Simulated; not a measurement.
# Zr2WO3: a trial structure relaxed, part 3 of 3

Where does Zr2WO3 go from the start given, Li3CeBi2 type (P-3m1, No. 164)?

DFT PBE, scalar-relativistic, plane waves, PAW. The steps go on from the part before.

## (4) The relaxation

The input, input.yaml:

```yaml
crystal:
  lattice:
    - [3.5085790388, 0.0, 0.0]
    - [-1.7542895194, 3.0385185788, 0.0]
    - [0.0, 0.0, 7.5384140547]
  atoms:
    - { symbol: Zr, position: [0.3333333333, 0.6666666667, 0.3062770436] }
    - { symbol: Zr, position: [0.6666666667, 0.3333333333, 0.6937229564] }
    - { symbol: W, position: [0.0, 0.0, 0.0] }
    - { symbol: O, position: [0.3333333333, 0.6666666667, 0.7343939931] }
    - { symbol: O, position: [0.6666666667, 0.3333333333, 0.2656060069] }
    - { symbol: O, position: [0.0, 0.0, 0.5] }
basis:
  ecutwfc: 420
kpoints:
  mp_grid: { grid: [12, 12, 6] }
hamiltonian:
  xc: pbe
scf:
  occupations: { method: gaussian, width: 0.1 }
output:
  forces: true
  stress: true
  eigenvalues: true
relax:
  adjacent_minimum: "off"
  f_tol: 0.01
  max_steps: 80
  cell: { stress_tol: 0.05 }
```

Started as:

```
$ dft run input.yaml --threads 1 --pin off --max-ram 2560MiB --backend cpu --events-out ev --progress --plain --runs-dir out
```

The program printed:

```text
Warning: RAYON_NUM_THREADS=1 ignored (pool sized by the plan → 1); use --threads N
Engine: dft, aarch64-unknown-linux-gnu
Pseudopotentials: kind: paw
Pseudopotential: Zr, paw, valence charge 12, recommended cutoff 420 eV (normal), Zr.paw
Pseudopotential: W, paw, valence charge 14, recommended cutoff 420 eV (normal), W.paw
Pseudopotential: O, paw, valence charge 6, recommended cutoff 420 eV (normal), O.paw
Functional definition: PBE
  parameter kappa = 0.804
  parameter beta = 0.06672455060314922
  exchange = pbe_x(kappa = kappa, mu = beta*pi^2/3)
  correlation = pbe_c(beta = beta)
Crystal: 6 atoms, lattice volume = 80.366 Å³
Basis set: ecut = 420 eV, 1555 PW (Γ), exchange–correlation on 48×48×108 points (8 copies of the dense FFT grid, shifted against one another)
Bands: 34, of which v1, the nominal top of the filled ones, is band 28 counted from 1 (27 counted from 0)
Symmetry: 12 space group operations
Space group: P-3m1 (ITA 164), of the structure as read, at distance tolerance 4.3e-5 Å
k-points: 100 of 864
Non-local potential: Zr, projectors of the file, l = 0: 3, l = 1: 2, l = 2: 2, l = 3: 2
Non-local potential: W, projectors of the file, l = 0: 3, l = 1: 2, l = 2: 2, l = 3: 1
Non-local potential: O, projectors of the file, l = 0: 2, l = 1: 2, l = 2: 1
PAW form: soft (Blöchl's): semilocal exchange-correlation on the pseudo side does not see the compensation charge
PAW one-centre angular grid: Zr, 590 points (default); XC on 64 Gauss nodes
PAW one-centre angular grid: W, 590 points (default); XC on 64 Gauss nodes
PAW one-centre angular grid: O, 110 points (default); XC on 64 Gauss nodes
Initial density: superposition of atomic densities (neutral atoms: chi_scale 0, normalization atom), corrected by the library's trained network
Initial wavefunctions: pseudopotential atomic-orbital guess
Functional: x = pbe(κ = 0.804, μ = 0.2195149727645171), c = pbe(β = 0.06672455060314922)
SCF iter   1: F=—  HF=-20456.614547 eV  |F-HF|=—  |Δ(HF+E_count)|=         —  Δρ=1.63e-2  dr2=2.67e-1  ethr=1.77e-3  ⟨swp⟩=4.3  Hψ=13657  notcnv=0
preconditioner: auto → Kerker (q_TF=auto, 2.569 Å⁻¹)  [metal: Δε(μ)=0.008 eV  Ē_g=8.805 eV  σ=0.100 eV  W_gap=0.05  n_scr=24 (ndim 8)  ℏωp=23.4 eV  f_vac=0.000  D(μ)=7.21/eV (n_scr^D=92)]
SCF iter   2: F=—  HF=-20456.593762 eV  |F-HF|=—  |Δ(HF+E_count)|=   2.08e-2  Δρ=8.82e-3  dr2=8.50e-2  ethr=4.76e-4  ⟨swp⟩=1.0  Hψ=4200  notcnv=0
SCF iter   3: F=—  HF=-20456.585030 eV  |F-HF|=—  |Δ(HF+E_count)|=   8.73e-3  Δρ=1.25e-3  dr2=2.18e-3  ethr=1.52e-4  ⟨swp⟩=2.0  Hψ=3634  notcnv=0
SCF iter   4: F=—  HF=-20456.584730 eV  |F-HF|=—  |Δ(HF+E_count)|=   3.00e-4  Δρ=4.79e-4  dr2=3.14e-4  ethr=3.89e-6  ⟨swp⟩=2.1  Hψ=4212  notcnv=0
SCF iter   5: F=—  HF=-20456.584679 eV  |F-HF|=—  |Δ(HF+E_count)|=   5.18e-5  Δρ=2.12e-4  dr2=4.22e-5  ethr=5.61e-7  ⟨swp⟩=2.2  Hψ=4499  notcnv=0
SCF iter   6: F=—  HF=-20456.584758 eV  |F-HF|=—  |Δ(HF+E_count)|=   7.99e-5  Δρ=6.88e-5  dr2=3.02e-6  ethr=7.53e-8  ⟨swp⟩=2.0  Hψ=4686  notcnv=0  defer=7
SCF iter   7: F=—  HF=-20456.584759 eV  |F-HF|=—  |Δ(HF+E_count)|=   1.87e-7  Δρ=1.42e-5  dr2=1.71e-7  ethr=5.39e-9  ⟨swp⟩=2.5  Hψ=5213  notcnv=0  defer=7
SCF iter   8: F=-20456.584759 eV  HF=-20456.584759 eV  |F-HF|=8.37e-10  |Δ(HF+E_count)|=   4.02e-8  Δρ=2.83e-6  dr2=5.61e-9  ethr=1.79e-10  ⟨swp⟩=8.1  Hψ=12096  notcnv=0
SCF 1 converged in 8 iterations: F = -20456.584759 eV  dr2 = 5.61e-9
relax step   1: F+E_penalty+E_count = -20456.58475872 eV  Δ(F+E_penalty+E_count) = +0.000e0 eV  max|allowed force component| = 3.374e-2 eV/Å  Δτ_max = 0.0000 Å  P = -0.086 GPa  Ω = 80.366 Å³  (8 SCF iters, dr2 threshold 1.00e-7 eV, accepted)
Crystal: 6 atoms, lattice volume = 80.904 Å³
Initial density: handed on by an earlier stage of this run
Initial wavefunctions: those handed on with the density
iter 1 solved again at ethr=9.33e-6 eV; its pass at ethr=3.10e-3 eV (dr2=5.22e-3 eV) is discarded
SCF iter   1: F=—  HF=-20456.584063 eV  |F-HF|=—  |Δ(HF+E_count)|=         —  Δρ=2.64e-3  dr2=5.23e-3  ethr=9.33e-6  ⟨swp⟩=1.6  Hψ=17213  notcnv=0
preconditioner: auto → Kerker (q_TF=auto, 2.566 Å⁻¹)  [metal: Δε(μ)=0.003 eV  Ē_g=8.721 eV  σ=0.100 eV  W_gap=0.02  n_scr=24 (ndim 8)  ℏωp=23.4 eV  f_vac=0.000  D(μ)=7.85/eV (n_scr^D=100)]
SCF iter   2: F=—  HF=-20456.583410 eV  |F-HF|=—  |Δ(HF+E_count)|=   6.53e-4  Δρ=1.40e-3  dr2=1.94e-3  ethr=9.33e-6  ⟨swp⟩=1.1  Hψ=3411  notcnv=0
SCF iter   3: F=—  HF=-20456.583036 eV  |F-HF|=—  |Δ(HF+E_count)|=   3.74e-4  Δρ=3.62e-4  dr2=3.86e-4  ethr=3.46e-6  ⟨swp⟩=2.4  Hψ=5537  notcnv=0
SCF iter   4: F=—  HF=-20456.583067 eV  |F-HF|=—  |Δ(HF+E_count)|=   3.15e-5  Δρ=1.62e-4  dr2=6.06e-5  ethr=6.89e-7  ⟨swp⟩=2.5  Hψ=4691  notcnv=0
SCF iter   5: F=—  HF=-20456.583059 eV  |F-HF|=—  |Δ(HF+E_count)|=   8.59e-6  Δρ=6.17e-5  dr2=6.00e-6  ethr=1.08e-7  ⟨swp⟩=2.1  Hψ=4426  notcnv=0
SCF iter   6: F=-20456.583058 eV  HF=-20456.583058 eV  |F-HF|=2.25e-7  |Δ(HF+E_count)|=   5.31e-7  Δρ=2.68e-5  dr2=5.28e-7  ethr=1.07e-9  ⟨swp⟩=3.9  Hψ=14197  notcnv=0
SCF 2 converged in 6 iterations: F = -20456.583058 eV  dr2 = 5.28e-7
relax step   2: F+E_penalty+E_count = -20456.58305778 eV  Δ(F+E_penalty+E_count) = +1.701e-3 eV  max|allowed force component| = 1.372e-1 eV/Å  Δτ_max = 0.0179 Å  P = -0.678 GPa  Ω = 80.904 Å³  energy of the carried Pulay correction = -1.671e-3 eV  (6 SCF iters, dr2 threshold 6.00e-7 eV, rejected (line search))
Crystal: 6 atoms, lattice volume = 80.457 Å³
iter 1 solved again at ethr=7.95e-6 eV; its pass at ethr=3.10e-3 eV (dr2=4.45e-3 eV) is discarded
SCF iter   1: F=—  HF=-20456.586547 eV  |F-HF|=—  |Δ(HF+E_count)|=         —  Δρ=1.65e-3  dr2=4.49e-3  ethr=7.95e-6  ⟨swp⟩=2.0  Hψ=16689  notcnv=0
preconditioner: auto → Kerker (q_TF=auto, 2.568 Å⁻¹)  [metal: Δε(μ)=0.000 eV  Ē_g=8.716 eV  σ=0.100 eV  W_gap=0.00  n_scr=24 (ndim 8)  ℏωp=23.4 eV  f_vac=0.000  D(μ)=7.67/eV (n_scr^D=100)]
SCF iter   2: F=—  HF=-20456.586191 eV  |F-HF|=—  |Δ(HF+E_count)|=   3.56e-4  Δρ=8.92e-4  dr2=1.98e-3  ethr=7.95e-6  ⟨swp⟩=1.0  Hψ=3401  notcnv=0
SCF iter   3: F=—  HF=-20456.585907 eV  |F-HF|=—  |Δ(HF+E_count)|=   2.84e-4  Δρ=3.87e-4  dr2=3.96e-4  ethr=3.53e-6  ⟨swp⟩=1.7  Hψ=4103  notcnv=0
SCF iter   4: F=—  HF=-20456.585844 eV  |F-HF|=—  |Δ(HF+E_count)|=   6.27e-5  Δρ=1.69e-4  dr2=5.44e-5  ethr=7.06e-7  ⟨swp⟩=2.0  Hψ=3875  notcnv=0
SCF iter   5: F=—  HF=-20456.585926 eV  |F-HF|=—  |Δ(HF+E_count)|=   8.21e-5  Δρ=5.11e-5  dr2=1.74e-6  ethr=9.71e-8  ⟨swp⟩=2.0  Hψ=4678  notcnv=0
SCF iter   6: F=—  HF=-20456.585929 eV  |F-HF|=—  |Δ(HF+E_count)|=   2.50e-6  Δρ=1.39e-5  dr2=1.78e-7  ethr=3.11e-9  ⟨swp⟩=2.1  Hψ=5471  notcnv=0
SCF iter   7: F=—  HF=-20456.585929 eV  |F-HF|=—  |Δ(HF+E_count)|=   2.84e-9  Δρ=5.00e-6  dr2=3.05e-8  ethr=3.17e-10  ⟨swp⟩=2.0  Hψ=4903  notcnv=0
SCF iter   8: F=—  HF=-20456.585929 eV  |F-HF|=—  |Δ(HF+E_count)|=   2.83e-9  Δρ=1.28e-6  dr2=9.52e-10  ethr=5.45e-11  ⟨swp⟩=2.0  Hψ=4714  notcnv=0
SCF iter   9: F=-20456.585929 eV  HF=-20456.585929 eV  |F-HF|=1.46e-11  |Δ(HF+E_count)|=  2.11e-10  Δρ=2.12e-7  dr2=3.84e-11  ethr=1.00e-12  ⟨swp⟩=3.3  Hψ=14080  notcnv=0
SCF 3 converged in 9 iterations: F = -20456.585929 eV  dr2 = 3.84e-11
relax step   3: F+E_penalty+E_count = -20456.58592867 eV  Δ(F+E_penalty+E_count) = -1.170e-3 eV  max|allowed force component| = 1.831e-2 eV/Å  Δτ_max = 0.0092 Å  P = +0.163 GPa  Ω = 80.457 Å³  energy of the carried Pulay correction = -2.826e-4 eV  (9 SCF iters, accepted)
[... 10 lines left out ...]
relax step   4: F+E_penalty+E_count = -20456.58540722 eV  Δ(F+E_penalty+E_count) = +5.215e-4 eV  max|allowed force component| = 1.107e-2 eV/Å  Δτ_max = 0.0085 Å  P = -0.134 GPa  Ω = 80.694 Å³  energy of the carried Pulay correction = -1.020e-3 eV  (6 SCF iters, dr2 threshold 1.09e-7 eV, accepted)
[... 10 lines left out ...]
relax step   5: F+E_penalty+E_count = -20456.58567494 eV  Δ(F+E_penalty+E_count) = -2.677e-4 eV  max|allowed force component| = 3.651e-3 eV/Å  Δτ_max = 0.0016 Å  P = +0.019 GPa  Ω = 80.618 Å³  energy of the carried Pulay correction = -7.848e-4 eV  (6 SCF iters, dr2 threshold 5.85e-8 eV, accepted)
[... 10 lines left out ...]
relax step   6: F+E_penalty+E_count = -20456.58655452 eV  Δ(F+E_penalty+E_count) = -8.796e-4 eV  max|allowed force component| = 3.595e-3 eV/Å  Δτ_max = 0.0000 Å  P = +0.039 GPa  Ω = 80.618 Å³  stress off target by 8.48e-2 GPa  SCF on the basis re-selected at this cell (its energy is not comparable with the rows above)  (6 SCF iters)
[... 11 lines left out ...]
relax step   7: F+E_penalty+E_count = -20456.58642357 eV  Δ(F+E_penalty+E_count) = +1.310e-4 eV  max|allowed force component| = 2.335e-3 eV/Å  Δτ_max = 0.0006 Å  P = -0.017 GPa  Ω = 80.665 Å³  energy of the carried Pulay correction = -1.452e-4 eV  (6 SCF iters, dr2 threshold 1.80e-8 eV, accepted)
iter 1 solved again at ethr=1.96e-8 eV; its pass at ethr=3.10e-3 eV (dr2=1.10e-5 eV) is discarded
SCF iter   1: F=—  HF=-20456.586453 eV  |F-HF|=—  |Δ(HF+E_count)|=         —  Δρ=7.20e-6  dr2=1.23e-8  ethr=1.96e-8  ⟨swp⟩=3.4  Hψ=23499  notcnv=0
preconditioner: auto → Kerker (q_TF=auto, 2.567 Å⁻¹)  [metal: Δε(μ)=0.002 eV  Ē_g=8.717 eV  σ=0.100 eV  W_gap=0.01  n_scr=24 (ndim 8)  ℏωp=23.4 eV  f_vac=0.000  D(μ)=7.75/eV (n_scr^D=100)]
SCF iter   2: F=—  HF=-20456.586556 eV  |F-HF|=—  |Δ(HF+E_count)|=   1.03e-4  Δρ=3.27e-6  dr2=3.77e-9  ethr=2.20e-11  ⟨swp⟩=2.6  Hψ=6483  notcnv=0
SCF iter   3: F=—  HF=-20456.586556 eV  |F-HF|=—  |Δ(HF+E_count)|=   2.07e-9  Δρ=1.51e-6  dr2=1.45e-9  ethr=6.73e-12  ⟨swp⟩=2.0  Hψ=4046  notcnv=0
SCF iter   4: F=—  HF=-20456.586556 eV  |F-HF|=—  |Δ(HF+E_count)|=  5.53e-10  Δρ=4.22e-7  dr2=4.80e-10  ethr=2.58e-12  ⟨swp⟩=2.8  Hψ=4944  notcnv=0
SCF iter   5: F=—  HF=-20456.586556 eV  |F-HF|=—  |Δ(HF+E_count)|=  4.37e-11  Δρ=1.67e-7  dr2=9.41e-11  ethr=1.00e-12  ⟨swp⟩=2.4  Hψ=4304  notcnv=0
SCF iter   6: F=-20456.586556 eV  HF=-20456.586556 eV  |F-HF|=3.64e-12  |Δ(HF+E_count)|=  2.91e-11  Δρ=8.07e-8  dr2=6.26e-12  ethr=1.00e-12  ⟨swp⟩=4.2  Hψ=10702  notcnv=0
SCF 8 converged in 6 iterations: F = -20456.586556 eV  dr2 = 6.26e-12
relax step   8: F+E_penalty+E_count = -20456.58655587 eV  Δ(F+E_penalty+E_count) = -1.323e-4 eV  max|allowed force component| = 2.396e-3 eV/Å  Δτ_max = 0.0000 Å  P = -0.015 GPa  Ω = 80.665 Å³  stress off target by 2.05e-2 GPa  SCF on the basis re-selected at this cell (its energy is not comparable with the rows above)  (6 SCF iters)
basis re-selected at this cell: Δ(F+E_penalty+E_count) = -1.323e-4 eV, ΔP = +0.001 GPa vs the last step (what re-selecting the basis moved, of the pressure what is left beyond the Pulay correction that the steps carried, after the strain that the cell walked since its last selection, with what the two solves' SCF thresholds leave and, on support functions, any second-order correction that the steps lacked; it is no measure of the basis error at this ecutwfc). This SCF's stress stands 2.05e-2 GPa from its target on what of the cell is left free (relax.cell.stress_tol is 5.00e-2 GPa) and its largest allowed force component is 2.40e-3 eV/Å (relax.f_tol is 1.00e-2 eV/Å): within both
SCF converged after 6 iterations
Free energy (F): -20456.586556 eV
Harris-Foulkes:  -20456.586556 eV  (|F-HF|=3.64e-12)
Internal energy: -20456.547781 eV  (E = F + TS)
E sigma→0 (E₀):  -20456.567168 eV
Entropy (-TS):   -0.038775 eV (-6.462 meV/atom)
Fermi energy:    15.266705 eV
--- Per-component energies (eV) ---
  E_band       = -281.930426
  E_kinetic    = 1642.532171
  E_local      = -2787.534083  (includes V_loc(G=0)·N_el)
  E_nonlocal   = 303.546834
  E_hartree    = 926.436805
  E_xc         = -811.056249
  E_vxc        = -902.569607  (∫ρ·V_xc dr)
  E_paw        = -14943.467933  (= ΣΔE_a)
  E_vpaw       = -390.786755  (= ΣTr[D̂ρ^β])
  E_aug_tail   = 0.007369  (compensation charges beyond the density's cutoff)
  E_ewald      = -4787.012695
  E_smearing   = -0.038775  (= −TS)
  E_closure    = 0.000000  (closes the sum)
  Σ components = -20456.586556   (vs F -20456.586556, Δ=0.00e0)
--- Forces (eV/Å), atoms counted from 1 ---
  atom   1  Zr     0.00000000    -0.00000000     0.00239628
  atom   2  Zr     0.00000000     0.00000000    -0.00239628
  atom   3  W      0.00000000    -0.00000000     0.00000000
  atom   4  O     -0.00000000    -0.00000000     0.00058932
  atom   5  O      0.00000000     0.00000000    -0.00058932
  atom   6  O      0.00000000    -0.00000000     0.00000000
  max |Σ_I F_I| component: 5.55e-17 eV/Å
--- Stress (GPa, compression-positive) ---
       -0.020474      -0.000000      -0.000000
       -0.000000      -0.020474      -0.000000
       -0.000000      -0.000000      -0.005419
  P = ⅓ Tr σ = -0.0155 GPa (-0.155 kbar)
--- Band table (eV; the first three rows and the last of 100) ---
  k-point 0: bands = ["-58.8987", "-34.3489", "-34.3283", "-23.1109", "-23.1109", "-22.9817", "-12.5606", "-12.3117", "-12.3117", "-12.3102", "-12.2897", "-12.2897", "-5.1445", "-4.8158", "-3.0219", "7.9689", "7.9689", "8.2886", "8.2886", "8.4842", "9.3234", "11.2633", "11.7106", "11.7106", "12.2182", "14.1790", "14.1790", "14.3511", "15.7857", "15.7857", "16.4591", "17.5718", "17.6479", "17.6479"]
  k-point 1: bands = ["-58.8987", "-34.3490", "-34.3282", "-23.1109", "-23.1109", "-22.9817", "-12.5566", "-12.3146", "-12.3114", "-12.3114", "-12.2900", "-12.2900", "-5.1373", "-4.8228", "-3.0215", "7.9489", "7.9489", "8.3139", "8.3139", "8.3917", "9.4837", "11.0817", "11.6980", "11.6980", "12.3740", "14.2150", "14.2150", "14.4807", "15.8036", "15.8036", "16.0750", "17.0658", "17.0658", "17.8556"]
  k-point 2: bands = ["-58.8987", "-34.3493", "-34.3279", "-23.1109", "-23.1109", "-22.9817", "-12.5479", "-12.3239", "-12.3108", "-12.3108", "-12.2907", "-12.2907", "-5.1221", "-4.8376", "-3.0206", "7.9156", "7.9156", "8.2557", "8.3581", "8.3581", "9.8118", "10.7315", "11.6727", "11.6727", "12.6387", "14.2939", "14.2939", "14.7893", "15.5099", "15.8521", "15.8521", "16.5901", "16.5901", "17.7806"]
  k-point 99: bands = ["-58.8947", "-34.2834", "-34.2834", "-23.1805", "-23.1805", "-22.9675", "-13.0817", "-13.0817", "-12.6834", "-12.5904", "-12.3182", "-12.3182", "-3.6918", "-3.6918", "-3.2704", "8.3286", "8.3286", "9.0432", "9.0432", "9.4446", "10.1139", "10.5597", "11.3778", "11.3778", "13.5407", "13.5407", "13.7833", "14.9309", "15.6532", "15.6532", "16.9759", "17.3885", "17.9617", "17.9617"]
--- Relaxed structure (6 steps of the walk, 5 accepted, 2 SCFs on fresh bases) ---
  F+E_penalty+E_count = -20456.58655587 eV   max|allowed force component| = 2.396e-3 eV/Å   (the final SCF, on the basis selected at the relaxed cell)
  cell:  # Å, volume = 80.6646 Å³
    - [3.5033388978282893, 0.0, -2.0877865906574997e-34]
    - [-1.7516694489141447, 3.033980483585475, -1.342071650619043e-33]
    - [-4.485747536009431e-34, -3.588598028807544e-33, 7.5890653154754215]
  atoms:
    - { symbol: Zr, position: [0.3333333333333333, 0.6666666666666666, 0.3072091824294593] }
    - { symbol: Zr, position: [0.6666666666666666, 0.3333333333333333, 0.6927908175705406] }
    - { symbol: W, position: [4.774836515675096e-35, 2.9931260731144606e-35, -1.0295115178936058e-84] }
    - { symbol: O, position: [0.3333333333333333, 0.6666666666666666, 0.731963902631396] }
    - { symbol: O, position: [0.6666666666666666, 0.3333333333333333, 0.2680360973686042] }
    - { symbol: O, position: [3.9307347083176383e-35, 4.049523510684281e-35, 0.5000000000000001] }
```

Run time: 2.2 min. Hardware: 1 thread of Arm Neoverse V1, shared host; peak memory 0.51 GiB.

Step by step:

| step | energy from step 1 (eV/cell) | largest force component (eV/Å) | pressure (GPa) | volume (Å³) |
| --- | --- | --- | --- | --- |
| 1 | 0.0000 | 0.0337 | -0.09 | 80.37 |
| 2 | 0.0017 | 0.1372 | -0.68 | 80.90 |
| 3 | -0.0012 | 0.0183 | 0.16 | 80.46 |
| 4 | -0.0006 | 0.0111 | -0.13 | 80.69 |
| 5 | -0.0009 | 0.0037 | 0.02 | 80.62 |
| 6 | -0.0018 | 0.0036 | 0.04 | 80.62 |
| 7 | -0.0017 | 0.0023 | -0.02 | 80.66 |
| 8 | -0.0018 | 0.0024 | -0.02 | 80.66 |

Step 1 is the start. Steps 6, 8 each repeat the geometry before them on a plane-wave basis chosen anew, so the energy can jump there without any move. Step 2 was tried and not accepted.

|  | before | after | change |
| --- | --- | --- | --- |
| a (Å) | 3.509 | 3.503 | -0.1 % |
| b (Å) | 3.509 | 3.503 | -0.1 % |
| c (Å) | 7.538 | 7.589 | +0.7 % |
| volume (Å³/atom) | 13.39 | 13.44 | +0.4 % |
| shortest distance (Å) | 2.049 | 2.044 | -0.2 % |
| space group (0.01 Å) | P-3m1 | P-3m1 | same |

Forces and stress were held to the start's 12 operations: a distortion of lower symmetry was not tested.

## (5) Variant: occupations.width 0.025

The input, input.yaml:

```yaml
crystal:
  lattice:
    - [3.5033388978, 0.0, 0.0]
    - [-1.7516694489, 3.0339804836, 0.0]
    - [0.0, 0.0, 7.5890653155]
  atoms:
    - { symbol: Zr, position: [0.3333333333, 0.6666666667, 0.3072091824] }
    - { symbol: Zr, position: [0.6666666667, 0.3333333333, 0.6927908176] }
    - { symbol: W, position: [0.0, 0.0, 0.0] }
    - { symbol: O, position: [0.3333333333, 0.6666666667, 0.7319639026] }
    - { symbol: O, position: [0.6666666667, 0.3333333333, 0.2680360974] }
    - { symbol: O, position: [0.0, 0.0, 0.5] }
basis:
  ecutwfc: 420
kpoints:
  mp_grid: { grid: [12, 12, 6] }
hamiltonian:
  xc: pbe
scf:
  occupations: { method: gaussian, width: 0.025 }
output:
  forces: true
  eigenvalues: true
  stress: true
```

Started as:

```
$ dft run input.yaml --threads 1 --pin off --max-ram 2560MiB --backend cpu --events-out ev --progress --plain --runs-dir out
```

The program printed (excerpt; [...] marks lines left out):

```text
Warning: RAYON_NUM_THREADS=1 ignored (pool sized by the plan → 1); use --threads N
[...]
Pseudopotentials: kind: paw
Pseudopotential: Zr, paw, valence charge 12, recommended cutoff 420 eV (normal), Zr.paw
Pseudopotential: W, paw, valence charge 14, recommended cutoff 420 eV (normal), W.paw
Pseudopotential: O, paw, valence charge 6, recommended cutoff 420 eV (normal), O.paw
Functional definition: PBE
[...]
Crystal: 6 atoms, lattice volume = 80.665 Å³
[...]
  atom   3  W      0.00000000    -0.00000000     0.00000000
  atom   4  O      0.00000000    -0.00000000     0.00027887
  atom   5  O     -0.00000000     0.00000000    -0.00027887
  atom   6  O     -0.00000000    -0.00000000     0.00000000
[...]
--- Stress (GPa, compression-positive) ---
       -0.038261      -0.000000       0.000000
       -0.000000      -0.038261       0.000000
        0.000000       0.000000      -0.140054
  P = ⅓ Tr σ = -0.0722 GPa (-0.722 kbar)
--- Band table (eV; the first three rows and the last of 100) ---
[...]
```

Run time: 15 s. Hardware: 1 thread of Arm Neoverse V1, shared host; peak memory 0.48 GiB.

```csv
run,ending,energy change,pressure (GPa),gap (eV),force (eV/Å),cycles,time
step 4,converged,0,0.0,0.00,0.00,-,2.2 min
variant,converged,+0.6 meV/atom (σ→0),-0.1,0.00,0.00,8,15 s
```

Changing the smearing moves the energy by +0.6 meV/atom (σ→0 values).

## (6) Results

What follows sums up all 3 parts. Changes of volume or cell count from the first structure of part 1.

Formation energies count from the elements, computed with the same settings in runs not shown here.

| quantity | value |
| --- | --- |
| cell | a = 3.503 Å, b = 3.503 Å, c = 7.589 Å, α = 90.00°, β = 90.00°, γ = 120.00° |
| space group | P-3m1 (No. 164) |
| volume | 13.44 Å³/atom |
| gap on the mesh | none (metal) |
| formation energy from the elements | -1.528 eV/atom |

In words: The space group stayed P-3m1, and from the first guess the volume went from 12.92 to 13.44 Å³/atom. With -1.53 eV/atom it lies under the elements, which doesn't yet make it stable against other compounds of them. The runs treat W without spin-orbit coupling. Spin polarisation is off in the runs that give these values; a magnetic solution could lie lower.
